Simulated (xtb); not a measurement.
**AlSi2NH6 (SMILES [SiH3][SiH]1[NH][AlH]1): GFN-FF**

What is the solvation energy at fixed shape (ALPB, aniline) of AlSi2NH6 at GFN-FF? 

Program for the calculation: xtb 6.7.1 later snapshot.

1 further run of the same task is left out (set aside as unsound or not needed).

### 1 Starting point

AlSi2NH6 has 10 atoms, charge 0, and is taken as a singlet. SMILES: `[SiH3][SiH]1[NH][AlH]1`. The shape comes from GFN2-xTB, which is rough for such elements, and wasn't checked as a minimum.

Bond lengths: Si1–Si2 2.321 Å, Si2–N3 1.845 Å, Si2–Al4 2.377 Å, N3–Al4 1.793 Å, Si1–H5 1.468 Å, Si1–H6 1.469 Å, Si1–H7 1.470 Å, Si2–H8 1.495 Å, N3–H9 1.015 Å, Al4–H10 1.589 Å. Some angles: Si1–Si2–N3 115.3°, Si1–Si2–Al4 131.2°, N3–Si2–Al4 48.3°, Si2–N3–Al4 81.6°, Si2–Al4–N3 50.1°, Si1–Si2–H8 107.6°, N3–Si2–H8 109.7°, Al4–Si2–H8 121.2°, Si2–Si1–H5 109.6°, Si2–Si1–H6 111.1°.

### 2 A single-point energy at GFN-FF

coord reads:

```
$coord
     -3.124699941591      1.150465264672     -1.395581640297  si
      0.589651242667     -1.096626967382     -0.764016272186  si
      1.776966166769     -1.121949297452      2.513071184095  n
      4.531223096150      0.141918431959      0.997491934884  al
     -3.545050620753      1.507717988533     -4.113536930824  h
     -2.953812008141      3.691239833754     -0.291357973895  h
     -5.498384926734      0.100609018875     -0.403966753661  h
      0.142655425148     -3.746703295512     -1.634594200540  h
      0.725069016758     -1.777722057219      3.977004218320  h
      7.356382549727      1.151051079771      1.115486434105  h
$end
```

Started as:

```console
$ xtb coord --gff --scc --chrg 0 > coord.out 2> xtb.err
```

Output:

```text
* xtb version 6.7.1
   ID    Z sym.   atoms
    1   14 si     1, 2
    2    7 n      3
    3   13 al     4
    4    1 h      5-10

           -------------------------------------------------
          |                Calculation Setup                |
           -------------------------------------------------

          program call               : xtb coord --gff --scc --chrg 0
          coordinate file            : coord
          omp threads                :                     1

          ==================== Thresholds ====================
          CN  :   150.00000
          rep :   500.00000
          disp:  2500.00000
          HB1 :   250.00000
          HB2 :   450.00000

          Pauling EN used:
          Z : 1  EN :  2.20
          Z : 7  EN :  3.04
          Z :13  EN :  1.61
          Z :14  EN :  1.90
          electric field strengths (au): 0.000

           -------------------------------------------------
          |           Force Field Initialization            |
           -------------------------------------------------

          distances ...
          ----------------------------------------
          generating topology and atomic info file ...
          pair mat ...
          computing topology distances matrix with Floyd-Warshall algo ...
          making topology EEQ charges ...
          #fragments for EEQ constrain: 1
          ----------------------------------------
          generating topology and atomic info file ...
          pair mat ...
          computing topology distances matrix with Floyd-Warshall algo ...
          making topology EEQ charges ...
          #fragments for EEQ constrain: 1
          rings ...
          # BATM   46
          # H in HB   6

  atom   neighbors  erfCN metchar sp-hybrid imet pi  qest     coordinates
    1  si      4    3.43   0.04         3    0    0   0.011   -3.124700    1.150465   -1.395582
    2  si      4    3.43   0.04         3    0    0   0.079    0.589651   -1.096627   -0.764016
    3  n       3    2.78   0.00         2    0    0  -0.274    1.776966   -1.121949    2.513071
    4  al      3    2.74   0.07         2    1    0   0.103    4.531223    0.141918    0.997492
    5  h       1    0.96   0.01         0    0    0  -0.001   -3.545051    1.507718   -4.113537
    6  h       1    0.96   0.01         0    0    0  -0.001   -2.953812    3.691240   -0.291358
    7  h       1    0.96   0.01         0    0    0  -0.001   -5.498385    0.100609   -0.403967
    8  h       1    0.95   0.01         0    0    0  -0.007    0.142655   -3.746703   -1.634594
    9  h       1    0.98   0.00         0    0    0   0.102    0.725069   -1.777722    3.977004
   10  h       1    0.95   0.01         0    0    0  -0.012    7.356383    1.151051    1.115486

          #atoms :   10
          #bonds :   10
          #angl  :   18
          #tors  :   23
          #nmol  :   1
          #optfrag :   1
           -------------------------------------------------
          |                   G F N - F F                   |
          |          A general generic force-field          |
          |                  Version 1.0.3                  |
           -------------------------------------------------
          Number of HB bonds (bound hydrogen)     8
          Number of HB bonds (unbound hydrogen)   4
          Number of XB bonds                      0

 E+G (total)                   0 d,  0 h,  0 min,  0.000 sec
 distance/D3 list               ...        0 min,  0.000 sec (  1.170%)
 non bonded repulsion           ...        0 min,  0.000 sec (  6.089%)
 dCN                            ...        0 min,  0.000 sec (  8.773%)
 EEQ energy and q               ...        0 min,  0.000 sec ( 10.823%)
 D3                             ...        0 min,  0.000 sec (  9.463%)
 EEQ gradient                   ...        0 min,  0.000 sec (  2.696%)
 bonds                          ...        0 min,  0.000 sec (  8.332%)
 bend and torsion               ...        0 min,  0.000 sec ( 17.226%)
 bonded ATM                     ...        0 min,  0.000 sec (  3.784%)
 HB/XB (incl list setup)        ...        0 min,  0.000 sec ( 22.904%)

         :::::::::::::::::::::::::::::::::::::::::::::::::::::
         ::                     SUMMARY                     ::
         :::::::::::::::::::::::::::::::::::::::::::::::::::::
         :: total energy              -1.016451999505 Eh    ::
         :: gradient norm              0.051452369391 Eh/a0 ::
         ::.................................................::
         :: bond energy               -1.056375216494 Eh    ::
         :: angle energy               0.025087134073 Eh    ::
         :: torsion energy             0.003410820273 Eh    ::
         :: repulsion energy           0.036059237931 Eh    ::
         :: electrostat energy        -0.019633928771 Eh    ::
         :: dispersion energy         -0.004980368505 Eh    ::
         :: HB energy                 -0.000000036276 Eh    ::
         :: XB energy                  0.000000000000 Eh    ::
         :: bonded atm energy         -0.000019641736 Eh    ::
         :: external energy            0.000000000000 Eh    ::
         :: add. restraining           0.000000000000 Eh    ::
         :: total charge              -0.000000000000 e     ::
         :::::::::::::::::::::::::::::::::::::::::::::::::::::

           -------------------------------------------------
          |                Property Printout                |
           -------------------------------------------------

molecular dipole:
                 x           y           z       tot (Debye)
 q only:        0.004       0.074      -0.272       0.716

           -------------------------------------------------
          | TOTAL ENERGY               -1.016451999505 Eh   |
          | GRADIENT NORM               0.051452369391 Eh/α |
           -------------------------------------------------
########################################################################
[WARNING] Runtime exception occurred
-1- gfnff_setup: Could not read topology file.
########################################################################

------------------------------------------------------------------------
------------------------------------------------------------------------
 total:
 * wall-time:     0 d,  0 h,  0 min,  0.002 sec
 *  cpu-time:     0 d,  0 h,  0 min,  0.002 sec
 * ratio c/w:     1.000 speedup
 SCF:
 * wall-time:     0 d,  0 h,  0 min,  0.000 sec
 *  cpu-time:     0 d,  0 h,  0 min,  0.000 sec
 * ratio c/w:     1.000 speedup
```

Standard error:

```text
normal termination of xtb
```

It took 0.009 s on 1 thread of Arm Neoverse V2, shared host.

### 3 A single-point energy at GFN-FF (ALPB aniline)

coord is that of step 2.

Started as:

```console
$ xtb coord --alpb aniline --gfnff > xtb.out
```

Output:

```text
* xtb version 6.7.1
   ID    Z sym.   atoms
    1   14 si     1, 2
    2    7 n      3
    3   13 al     4
    4    1 h      5-10

           -------------------------------------------------
          |                Calculation Setup                |
           -------------------------------------------------

          program call               : xtb coord --alpb aniline --gfnff
          coordinate file            : coord
          omp threads                :                     1

          ==================== Thresholds ====================
          CN  :   150.00000
          rep :   500.00000
          disp:  2500.00000
          HB1 :   250.00000
          HB2 :   450.00000

          Pauling EN used:
          Z : 1  EN :  2.20
          Z : 7  EN :  3.04
          Z :13  EN :  1.61
          Z :14  EN :  1.90
          electric field strengths (au): 0.000

           -------------------------------------------------
          |           Force Field Initialization            |
           -------------------------------------------------

          distances ...
          ----------------------------------------
          generating topology and atomic info file ...
          pair mat ...
          computing topology distances matrix with Floyd-Warshall algo ...
          making topology EEQ charges ...
          #fragments for EEQ constrain: 1
          ----------------------------------------
          generating topology and atomic info file ...
          pair mat ...
          computing topology distances matrix with Floyd-Warshall algo ...
          making topology EEQ charges ...
          #fragments for EEQ constrain: 1
          rings ...
          # BATM   46
          # H in HB   6

  atom   neighbors  erfCN metchar sp-hybrid imet pi  qest     coordinates
    1  si      4    3.43   0.04         3    0    0   0.011   -3.124700    1.150465   -1.395582
    2  si      4    3.43   0.04         3    0    0   0.079    0.589651   -1.096627   -0.764016
    3  n       3    2.78   0.00         2    0    0  -0.274    1.776966   -1.121949    2.513071
    4  al      3    2.74   0.07         2    1    0   0.103    4.531223    0.141918    0.997492
    5  h       1    0.96   0.01         0    0    0  -0.001   -3.545051    1.507718   -4.113537
    6  h       1    0.96   0.01         0    0    0  -0.001   -2.953812    3.691240   -0.291358
    7  h       1    0.96   0.01         0    0    0  -0.001   -5.498385    0.100609   -0.403967
    8  h       1    0.95   0.01         0    0    0  -0.007    0.142655   -3.746703   -1.634594
    9  h       1    0.98   0.00         0    0    0   0.102    0.725069   -1.777722    3.977004
   10  h       1    0.95   0.01         0    0    0  -0.012    7.356383    1.151051    1.115486

          #atoms :   10
          #bonds :   10
          #angl  :   18
          #tors  :   23
          #nmol  :   1
          #optfrag :   1
           -------------------------------------------------
          |                   G F N - F F                   |
          |          A general generic force-field          |
          |                  Version 1.0.3                  |
           -------------------------------------------------
      * Solvation model:               ALPB
        Solvent                        aniline
        Parameter file                 internal GFN-FF/ALPB
        Dielectric constant                6.8882E+00
        Reference state                gsolv [1 M gas/solution]
        Free energy shift                  1.8972E-03 Eh       1.1905E+00 kcal/mol
        Temperature                        2.9815E+02 K
        Density                            1.0200E+00 kg/L
        Solvent mass                       9.3130E+01 g/mol
        Interaction kernel             P16
        Born radius scaling (c1)           1.5639E+00
        Born radii integrator          GBOBC
        Born offset                        0.0000E+00 a0       0.0000E+00 AA
        H-bond correction              true
        Ion screening                  false
        Surface tension                    1.0000E-05 Eh       1.5569E+01 dyn/cm
        Grid points                               230 per atom
          Number of HB bonds (bound hydrogen)     8
          Number of HB bonds (unbound hydrogen)   4
          Number of XB bonds                      0

 E+G (total)                   0 d,  0 h,  0 min,  0.000 sec
 distance/D3 list               ...        0 min,  0.000 sec (  0.683%)
 non bonded repulsion           ...        0 min,  0.000 sec (  2.934%)
 dCN                            ...        0 min,  0.000 sec (  4.509%)
 EEQ energy and q               ...        0 min,  0.000 sec (  4.943%)
 D3                             ...        0 min,  0.000 sec (  4.514%)
 EEQ gradient                   ...        0 min,  0.000 sec ( 12.636%)
 bonds                          ...        0 min,  0.000 sec (  4.352%)
 bend and torsion               ...        0 min,  0.000 sec (  9.118%)
 bonded ATM                     ...        0 min,  0.000 sec (  2.018%)
 HB/XB (incl list setup)        ...        0 min,  0.000 sec ( 11.551%)
 GBSA                           ...        0 min,  0.000 sec ( 49.294%)

         :::::::::::::::::::::::::::::::::::::::::::::::::::::
         ::                     SUMMARY                     ::
         :::::::::::::::::::::::::::::::::::::::::::::::::::::
         :: total energy              -1.022899204508 Eh    ::
         :: total w/o Gsolv           -1.016383680264 Eh    ::
         :: w/o Gsasa/hb/shift        -1.016940497789 Eh    ::
         :: gradient norm              0.051649852407 Eh/a0 ::
         ::.................................................::
         :: bond energy               -1.056375216494 Eh    ::
         :: angle energy               0.025087134073 Eh    ::
         :: torsion energy             0.003410820273 Eh    ::
         :: repulsion energy           0.036059237931 Eh    ::
         :: electrostat energy        -0.019565609530 Eh    ::
         :: dispersion energy         -0.004980368505 Eh    ::
         :: HB energy                 -0.000000036276 Eh    ::
         :: XB energy                  0.000000000000 Eh    ::
         :: bonded atm energy         -0.000019641736 Eh    ::
         :: external energy            0.000000000000 Eh    ::
         :: -> Gsolv                  -0.006515524244 Eh    ::
         ::    -> Gborn               -0.000556817525 Eh    ::
         ::    -> Gsasa               -0.007353299735 Eh    ::
         ::    -> Ghb                 -0.000502583025 Eh    ::
         ::    -> Gshift               0.001897176041 Eh    ::
         :: add. restraining           0.000000000000 Eh    ::
         :: total charge              -0.000000000000 e     ::
         :::::::::::::::::::::::::::::::::::::::::::::::::::::

           -------------------------------------------------
          |                Property Printout                |
           -------------------------------------------------

molecular dipole:
                 x           y           z       tot (Debye)
 q only:       -0.036       0.091      -0.300       0.803

           -------------------------------------------------
          | TOTAL ENERGY               -1.022899204508 Eh   |
          | GRADIENT NORM               0.051649852407 Eh/α |
           -------------------------------------------------
########################################################################
[WARNING] Runtime exception occurred
-1- gfnff_setup: Could not read topology file.
########################################################################

------------------------------------------------------------------------
------------------------------------------------------------------------
 total:
 * wall-time:     0 d,  0 h,  0 min,  0.002 sec
 *  cpu-time:     0 d,  0 h,  0 min,  0.002 sec
 * ratio c/w:     0.999 speedup
 SCF:
 * wall-time:     0 d,  0 h,  0 min,  0.000 sec
 *  cpu-time:     0 d,  0 h,  0 min,  0.000 sec
 * ratio c/w:     0.999 speedup
```

Standard error:

```text
normal termination of xtb
```

Wall time 0.015 s (1 thread of Arm Neoverse V2, shared host).

### 4 Summary of results

Level: GFN-FF.

| quantity | value |
| --- | --- |
| gas phase: steric energy (arbitrary zero) | -1.01645 Eh |
| gas phase: dipole moment (from atomic charges) | 0.72 D |
| gas phase: dispersion energy | -13.08 kJ/mol |
| ALPB, aniline: steric energy (arbitrary zero) | -1.02290 Eh |
| ALPB, aniline: dipole moment (from atomic charges) | 0.80 D |
| ALPB, aniline: dispersion energy | -13.08 kJ/mol |
| ALPB, aniline: solvent term in the energy | -17.1 kJ/mol |
| energy change from gas to solvent at fixed shape | -0.175 eV |

The solvent model (ALPB, aniline) lowers the energy by 0.18 eV (−4.0 kcal/mol) at the same shape.
